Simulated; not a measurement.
# CsCl: the cost of one run

Computed with an electronic-structure code (DFT LDA, scalar-relativistic, plane waves, PAW, unless a step's input says otherwise).

## (1) The system as given

The structure is cubic, space group Fm-3m (No. 225). The conventional cell has a = 7.020 Å, b = 7.020 Å, c = 7.020 Å, α = 90.00°, β = 90.00°, γ = 90.00°. Cs (site symmetry m-3m) has 6 Cl at 3.51 Å in its first shell of neighbours. Cl (site symmetry m-3m) is surrounded by 6 Cs at 3.51 Å.

Structure file:

```cif
data_structure
_symmetry_space_group_name_H-M 'Fm-3m'
_symmetry_Int_Tables_number 225
_cell_length_a 7.0200
_cell_length_b 7.0200
_cell_length_c 7.0200
_cell_angle_alpha 90.000
_cell_angle_beta 90.000
_cell_angle_gamma 90.000
_cell_volume 345.95
loop_
_atom_site_label
_atom_site_type_symbol
_atom_site_symmetry_multiplicity
_atom_site_Wyckoff_symbol
_atom_site_fract_x
_atom_site_fract_y
_atom_site_fract_z
_atom_site_occupancy
Cs1 Cs 4 a 0.00000 0.00000 0.00000 1
Cl1 Cl 4 b 0.50000 0.00000 0.00000 1
```

The cell is taken as given, not relaxed at this level.

## (2) The reference cell

The reference gives a free energy of -6552.8607 eV, pressure -1.73 GPa, largest force 0.000 eV/Å and gap on the mesh 4.47 eV. It was computed beforehand with the settings of the runs below.

## (3) Next: an energy map of one atom

Atom 1 (Cs) is moved by p along (1.000, 0.000, 0.000) and q along (0.000, 0.000, 1.000) (Å), all else fixed; its images in the other cells move with it. Points alike by symmetry are run once.

## (4) Point p = -0.450, q = -0.450

File input.yaml:

```yaml
crystal:
  lattice:
    - [0.0, 3.51, 3.51]
    - [3.51, 0.0, 3.51]
    - [3.51, 3.51, 0.0]
  atoms:
    - { symbol: Cs, position: [0.0, -0.1282051282, 0.0] }
    - { symbol: Cl, position: [0.5, 0.5, 0.5] }
basis:
  ecutwfc: 420
kpoints:
  mp_grid: { grid: [6, 6, 6] }
hamiltonian:
  xc: lda
scf:
  occupations: { method: gaussian, width: 0.05 }
output:
  forces: true
  stress: true
  eigenvalues: true
  write_density: true
  write_potential: true
  elf: true
  volumetric_format: npy
```

On the command line:

```
$ dft run input.yaml --threads 1 --pin off --max-ram 2560MiB --backend cpu --events-out ev --progress --plain --runs-dir out
```

Q: Estimate wall time and peak memory on 1 thread of Arm Neoverse N1, shared host.

About 11 s, with a peak of 0.35 GiB.
